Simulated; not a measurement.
# FH7OSi3: molecular dynamics, part 2 of 2

Aim: follow the molecule's vibrations and see whether its bonds hold. The start is relaxed first. Runs: 40 steps of 4 fs under a Nosé-Hoover thermostat at 3000 K; 250 steps of 0.5 fs at constant energy, with velocities drawn for 300 K. SMILES of the start: F[Si@H]([SiH3])O[SiH3].

RKS PBE0/STO-3G.

## 6. Run 2

250 steps of 0.5 fs at constant energy, with velocities drawn for 300 K, starting from the last frame of an earlier run, with new velocities.

Contents of input.yaml:

```yaml
crystal:
  periodic: [false, false, false]
  atoms:
    - { symbol: Si, position_ang: [0.365337, 0.242565, -0.241833] }
    - { symbol: Si, position_ang: [0.421605, 0.828651, 2.076454] }
    - { symbol: H, position_ang: [-34.122183, -16.327132, 1.848075] }
    - { symbol: H, position_ang: [9.446043, -10.889558, 2.774253] }
    - { symbol: H, position_ang: [0.898332, 7.823945, 1.972114] }
    - { symbol: H, position_ang: [1.380428, 0.576781, -1.239676] }
    - { symbol: O, position_ang: [-0.846203, 1.454047, -0.596495] }
    - { symbol: Si, position_ang: [-0.51319, 2.474132, 0.696319] }
    - { symbol: H, position_ang: [-1.283143, 3.68839, 0.499133] }
    - { symbol: H, position_ang: [-26.841729, 44.211508, -51.932689] }
    - { symbol: H, position_ang: [-31.590212, -87.460276, 4.855598] }
    - { symbol: F, position_ang: [-0.209771, -1.162347, -0.79197] }
basis:
  gaussian: { orbitals: STO-3G }
hamiltonian:
  xc: pbe0
md:
  timestep: 0.5
  n_steps: 250
  ensemble: nve
  temperature: 300.0
  initial_velocities: maxwell_boltzmann
  seed: 972555
```

Run with:

```
$ dft run input.yaml --threads 1 --pin off --max-ram 2048MiB --backend cpu --events-out ev --progress --plain --runs-dir out
```

What it wrote, shortened:

```text
Warning: RAYON_NUM_THREADS=1 ignored (pool sized by the plan → 1); use --threads N
[...]
Functional definition: PBE0
[...]
563 factors; integrals over basis functions are off by at most 6.8e-6 eV
[...]
mean field -28123.67180978 eV, -1033.5258760999 hartree, gradient 3.5e-8 eV, S^2 0.000000; 6 other end points of the search recorded, 0 dependent functions left out
[...]
reference -28123.67184913 eV, -1033.5258775461 hartree; 33, 33 occupied and 11, 11 virtual orbitals, 563 factors
md step     0: t =     0.00 fs  T =   300.0 K  F+E_penalty+E_count = -28123.67180978 eV  E_kin = 0.387780 eV  conserved = -28123.28402978 eV  (844 SCF iters)
[...]
md step    18: t =     9.00 fs  T =   346.8 K  F+E_penalty+E_count = -28123.73210480 eV  E_kin = 0.448295 eV  conserved = -28123.28380944 eV  (58 SCF iters)
[...]
md step    36: t =    18.00 fs  T =   307.2 K  F+E_penalty+E_count = -28123.68089601 eV  E_kin = 0.397099 eV  conserved = -28123.28379721 eV  (93 SCF iters)
[...]
md step    54: t =    27.00 fs  T =   289.9 K  F+E_penalty+E_count = -28123.65860036 eV  E_kin = 0.374663 eV  conserved = -28123.28393766 eV  (61 SCF iters)
[...]
md step    72: t =    36.00 fs  T =   300.1 K  F+E_penalty+E_count = -28123.67157493 eV  E_kin = 0.387928 eV  conserved = -28123.28364719 eV  (62 SCF iters)
md step    73: t =    36.50 fs  T =   307.1 K  F+E_penalty+E_count = -28123.68073757 eV  E_kin = 0.396990 eV  conserved = -28123.28374799 eV  (61 SCF iters)
```

## 7. More of the same log: dynamics from the last frame of an earlier run

The log, continued, shortened:

```text
md step    74: t =    37.00 fs  T =   315.5 K  F+E_penalty+E_count = -28123.69171370 eV  E_kin = 0.407837 eV  conserved = -28123.28387636 eV  (61 SCF iters)
[...]
md step    99: t =    49.50 fs  T =   331.4 K  F+E_penalty+E_count = -28123.71216899 eV  E_kin = 0.428349 eV  conserved = -28123.28381984 eV  (65 SCF iters)
[...]
md step   124: t =    62.00 fs  T =   281.3 K  F+E_penalty+E_count = -28123.64726548 eV  E_kin = 0.363577 eV  conserved = -28123.28368821 eV  (63 SCF iters)
[...]
md step   149: t =    74.50 fs  T =   360.3 K  F+E_penalty+E_count = -28123.74940962 eV  E_kin = 0.465735 eV  conserved = -28123.28367500 eV  (65 SCF iters)
[...]
md step   172: t =    86.00 fs  T =   361.7 K  F+E_penalty+E_count = -28123.75122870 eV  E_kin = 0.467538 eV  conserved = -28123.28369043 eV  (63 SCF iters)
md step   173: t =    86.50 fs  T =   359.1 K  F+E_penalty+E_count = -28123.74776293 eV  E_kin = 0.464133 eV  conserved = -28123.28363036 eV  (95 SCF iters)
```

## 8. The log goes on: dynamics from the last frame of an earlier run

Output, continued, shortened:

```text
md step   174: t =    87.00 fs  T =   359.3 K  F+E_penalty+E_count = -28123.74804022 eV  E_kin = 0.464401 eV  conserved = -28123.28363950 eV  (57 SCF iters)
[...]
md step   193: t =    96.50 fs  T =   373.2 K  F+E_penalty+E_count = -28123.76650510 eV  E_kin = 0.482434 eV  conserved = -28123.28407160 eV  (62 SCF iters)
[...]
md step   212: t =   106.00 fs  T =   363.4 K  F+E_penalty+E_count = -28123.75337825 eV  E_kin = 0.469708 eV  conserved = -28123.28367047 eV  (61 SCF iters)
[...]
md step   231: t =   115.50 fs  T =   357.5 K  F+E_penalty+E_count = -28123.74616833 eV  E_kin = 0.462106 eV  conserved = -28123.28406229 eV  (102 SCF iters)
[...]
md step   249: t =   124.50 fs  T =   314.9 K  F+E_penalty+E_count = -28123.69063122 eV  E_kin = 0.407031 eV  conserved = -28123.28360032 eV  (63 SCF iters)
[...]
Atom 2 at   -34.246100   -17.293104     4.423025 Å, force     0.000880     0.000211    -0.000032 eV/Å
Atom 3 at    10.044042   -12.082086     3.859602 Å, force    -0.001610     0.001413    -0.000194 eV/Å
Atom 4 at     3.134773     6.058819     3.380584 Å, force    -0.028888    -0.038281    -0.017545 eV/Å
Atom 5 at     2.150202     0.704206    -0.365359 Å, force    -0.277924    -0.348113     0.293788 eV/Å
Atom 6 at    -0.166842     1.525553    -0.953929 Å, force     0.672249    -0.746361    -0.340645 eV/Å
Atom 7 at    -1.115382     2.146915     0.222216 Å, force     0.352753    -0.713434     2.419602 eV/Å
Atom 8 at    -2.004637     3.132177    -0.272577 Å, force    -0.663878     0.800774    -0.551169 eV/Å
Atom 9 at   -26.931487    45.379836   -51.684741 Å, force     0.000012    -0.000097     0.000061 eV/Å
Atom 10 at   -32.298116   -88.108242     4.787895 Å, force     0.000008     0.000106    -0.000030 eV/Å
Atom 11 at     0.359191    -1.084539    -0.643331 Å, force     0.321929     0.558548     0.440475 eV/Å
Dipole moment:     3.901531     3.900788     2.168431 e Å
```

Run time: 17 min. Hardware: 1 thread of Intel Xeon Platinum 8375C at 2.90GHz (Ice Lake), shared host; peak memory 0.14 GiB.

## 9. What the atoms did

The trajectory, every 13 steps (energies from step 0):

| time (fs) | T (K) | potential energy change (meV/atom) | total energy change (meV/atom) |
| --- | --- | --- | --- |
| 0.0 | 300 | 0.0 | 0.00 |
| 6.5 | 353 | -5.7 | 0.00 |
| 13.0 | 355 | -5.9 | -0.01 |
| 19.5 | 312 | -1.3 | 0.00 |
| 26.0 | 296 | 0.5 | 0.00 |
| 32.5 | 304 | -0.4 | 0.00 |
| 39.0 | 336 | -3.9 | 0.00 |
| 45.5 | 361 | -6.5 | -0.01 |
| 52.0 | 322 | -2.4 | 0.00 |
| 58.5 | 280 | 2.1 | 0.00 |
| 65.0 | 327 | -2.9 | 0.00 |
| 71.5 | 377 | -8.3 | 0.00 |
| 78.0 | 371 | -7.7 | 0.01 |
| 84.5 | 377 | -8.3 | 0.00 |
| 91.0 | 369 | -7.4 | 0.01 |
| 97.5 | 368 | -7.3 | 0.01 |
| 104.0 | 376 | -8.2 | 0.01 |
| 110.5 | 364 | -6.9 | 0.01 |
| 117.0 | 340 | -4.3 | 0.02 |
| 123.5 | 323 | -2.5 | 0.02 |
| 125.0 | 315 | -1.6 | 0.04 |

time (fs), T (K) and a bar:
```
      0.0        300 ########
      5.5        338 ##################
     11.0        344 ####################
     16.5        308 ##########
     21.5        292 ######
     27.0        290 ######
     32.5        304 #########
     38.0        330 ################
     43.5        345 ####################
     49.0        330 ################
     54.5        279 ###
     60.0        269 
     65.0        327 ################
     70.5        376 #############################
     76.0        374 ############################
     81.5        361 #########################
     87.0        359 ########################
     92.5        352 ######################
     98.0        364 #########################
    103.5        381 ##############################
    108.5        379 #############################
    114.0        356 #######################
    119.5        325 ###############
    125.0        315 ############
```

## 10. Snapshots as a file

Extended XYZ, with forces in eV/Å:

```xyz
12
time_fs=15.5 T=320 dE=-0.0251
Si    0.417    0.274   -0.207   -0.746   -1.113    0.007
Si    0.299    0.871    2.024    0.113   -0.047    0.405
H   -34.145  -16.448    2.167    0.001    0.000    0.000
H     9.533  -11.048    2.910   -0.002    0.001    0.000
H     1.276    7.909    2.226   -0.008   -0.041   -0.008
H     1.660    0.621   -0.853    0.128    0.020   -0.533
O    -0.863    1.464   -0.667    0.791   -0.114    0.133
Si   -0.536    2.431    0.688   -1.018    1.266   -0.364
H    -1.250    3.737    0.501    0.442   -0.828    0.219
H   -26.853   44.357  -51.902    0.000    0.000    0.000
H   -31.678  -87.541    4.847    0.000    0.000    0.000
F    -0.092   -1.214   -0.754    0.299    0.855    0.142
12
time_fs=31.0 T=291 dE=0.0122
Si    0.456    0.249   -0.182    0.006    1.082   -0.293
Si    0.186    0.911    1.999    0.538   -0.706    1.312
H   -34.165  -16.570    2.487    0.001    0.000    0.000
H     9.616  -11.204    3.046   -0.002    0.001    0.000
H     1.636    7.900    2.462   -0.010   -0.037   -0.009
H     1.629    0.579   -0.972    0.174    0.174    0.007
O    -0.796    1.474   -0.723    0.397   -0.276    0.017
Si   -0.599    2.416    0.665   -0.670    1.442   -0.382
H    -1.256    3.747    0.646    0.157   -0.700   -0.285
H   -26.864   44.503  -51.872    0.000    0.000    0.000
H   -31.766  -87.622    4.839    0.000    0.000    0.000
F     0.038   -1.211   -0.710   -0.591   -0.980   -0.367
12
time_fs=47.0 T=345 dE=-0.0584
Si    0.501    0.275   -0.188    0.596   -0.723    0.084
Si    0.108    0.908    2.062    0.113    0.216   -0.439
H   -34.184  -16.694    2.816    0.001    0.000    0.000
H     9.698  -11.361    3.185   -0.002    0.001    0.000
H     1.983    7.799    2.685   -0.012   -0.037   -0.009
H     1.690    0.678   -0.965   -0.174   -0.269    0.368
O    -0.677    1.462   -0.768   -0.473    0.430    0.110
Si   -0.694    2.453    0.607    0.443   -1.337   -0.169
H    -1.514    3.577    0.296   -0.472    0.735   -0.069
H   -26.876   44.653  -51.840    0.000    0.000    0.000
H   -31.857  -87.706    4.831    0.000    0.000    0.000
F     0.122   -1.268   -0.693   -0.019    0.983    0.125
12
time_fs=62.5 T=291 dE=0.0117
Si    0.565    0.265   -0.164    0.060    0.515    1.504
Si    0.044    0.915    2.096   -0.161    0.579   -1.317
H   -34.201  -16.814    3.136    0.001    0.000    0.000
H     9.774  -11.510    3.320   -0.002    0.002    0.000
H     2.291    7.616    2.879   -0.015   -0.036   -0.011
H     1.920    0.560   -0.658   -0.438    0.059   -0.203
O    -0.599    1.480   -0.812    0.420   -0.494   -0.537
Si   -0.795    2.452    0.532    0.823   -1.492    0.970
H    -1.716    3.470    0.138   -0.491    0.683   -0.110
H   -26.887   44.797  -51.810    0.000    0.000    0.000
H   -31.944  -87.786    4.822    0.000    0.000    0.000
F     0.189   -1.246   -0.674   -0.197    0.185   -0.295
12
time_fs=78.0 T=371 dE=-0.0922
Si    0.621    0.279   -0.049   -0.204    0.210   -1.388
Si   -0.030    0.965    2.045   -0.171    0.318    0.684
H   -34.215  -16.933    3.455    0.001    0.000    0.000
H     9.846  -11.656    3.454   -0.002    0.001    0.000
H     2.565    7.350    3.049   -0.017   -0.034   -0.012
H     1.867    0.612   -0.716    0.352    0.039    0.267
O    -0.488    1.459   -0.892   -0.259    0.320    0.939
Si   -0.873    2.377    0.493    0.071   -0.487   -0.621
H    -1.788    3.505    0.205    0.377   -0.432   -0.050
H   -26.898   44.942  -51.779    0.000    0.000    0.000
H   -32.032  -87.866    4.814    0.000    0.000    0.000
F     0.233   -1.190   -0.678   -0.150    0.065    0.182
12
time_fs=94.0 T=354 dE=-0.0689
Si    0.673    0.316   -0.013   -0.301   -0.227    0.203
Si   -0.117    1.037    2.043    0.293   -0.664    1.377
H   -34.228  -17.056    3.785    0.001    0.000    0.000
H     9.917  -11.804    3.593   -0.002    0.001    0.000
H     2.807    6.992    3.195   -0.019   -0.034   -0.013
H     2.048    0.642   -0.316    0.259   -0.024   -0.413
O    -0.382    1.454   -0.902    0.468   -0.304   -1.056
Si   -0.936    2.250    0.429   -1.337    2.163   -0.315
H    -1.728    3.450    0.009    0.434   -0.775    0.261
H   -26.909   45.091  -51.747    0.000    0.000    0.000
H   -32.123  -87.949    4.805    0.000    0.000    0.000
F     0.265   -1.126   -0.671    0.205   -0.136   -0.043
12
time_fs=109.5 T=376 dE=-0.0982
Si    0.730    0.341    0.016    0.149   -0.216    0.515
Si   -0.185    1.067    2.130    0.174   -0.036   -1.128
H   -34.238  -17.175    4.104    0.001    0.000    0.000
H     9.982  -11.944    3.726   -0.002    0.001    0.000
H     2.998    6.566    3.305   -0.023   -0.035   -0.015
H     2.130    0.521   -0.377   -0.109    0.223    0.099
O    -0.252    1.445   -0.981   -0.577    0.947    1.165
Si   -1.037    2.202    0.342    0.705   -0.559   -0.712
H    -1.791    3.324   -0.181   -0.225    0.171   -0.013
H   -26.920   45.236  -51.716    0.000    0.000    0.000
H   -32.210  -88.029    4.796    0.000    0.000    0.000
F     0.312   -1.084   -0.664   -0.094   -0.496    0.089
12
time_fs=125.0 T=315 dE=-0.0189
Si    0.785    0.352    0.080   -0.253    0.222   -0.588
Si   -0.238    1.090    2.140   -0.123    0.263   -1.656
H   -34.246  -17.293    4.423    0.001    0.000    0.000
H    10.044  -12.082    3.860   -0.002    0.001    0.000
H     3.135    6.059    3.381   -0.029   -0.038   -0.018
H     2.150    0.704   -0.365   -0.278   -0.348    0.294
O    -0.167    1.526   -0.954    0.672   -0.746   -0.341
Si   -1.115    2.147    0.222    0.353   -0.713    2.420
H    -2.005    3.132   -0.273   -0.664    0.801   -0.551
H   -26.931   45.380  -51.685    0.000    0.000    0.000
H   -32.298  -88.108    4.788    0.000    0.000    0.000
F     0.359   -1.085   -0.643    0.322    0.558    0.441
```

Reading of run 2. This run starts from the wreck of the unstable one, so it says nothing of the intended system. The temperature starts at 300 K and averages 357 K in the second half, where it ranges from 291 to 385 K; the start was no minimum (force components up to 1.3 eV/Å), and the potential energy that it sheds (6 meV/atom) turns into motion, which in so few atoms is no thermal temperature. The total energy strays from its start by at most 0.04 meV/atom, 0.1 % of the mean kinetic energy, so a step of 0.5 fs is short enough over this time. No bond forms or breaks.

## 11. Outcome

What follows sums up all 2 parts.

```
                                     quantity                                      value
                      relaxation of the start                   26 moves, 0.213 eV lower
                                run 1: length                           40 steps of 4 fs
      run 1: temperature, first and last step                            3000 and 1587 K
              run 1: temperature, second half         mean 16641 K, from 1587 to 87176 K
         run 1: potential energy, second half  +2797 meV/atom from this run's first step
run 1: largest change of the conserved energy                         103832.52 meV/atom
                run 1: bonds formed or broken                                          6
                                run 2: length                        250 steps of 0.5 fs
      run 2: temperature, first and last step                              300 and 315 K
              run 2: temperature, second half              mean 357 K, from 291 to 385 K
         run 2: potential energy, second half     -6 meV/atom from this run's first step
    run 2: largest change of the total energy                              0.04 meV/atom
                run 2: bonds formed or broken                                          0
```

**Reading.** Mean temperatures of the second halves: none that means anything (unstable run), 357 K. Bonds changed in run 1 (an artefact of the unstable or too long step). Averages from a run of 125 fs with 12 atoms are rough. The nuclei move classically, without zero-point motion, which matters most for hydrogen. The basis is very small, so the numbers are rough.
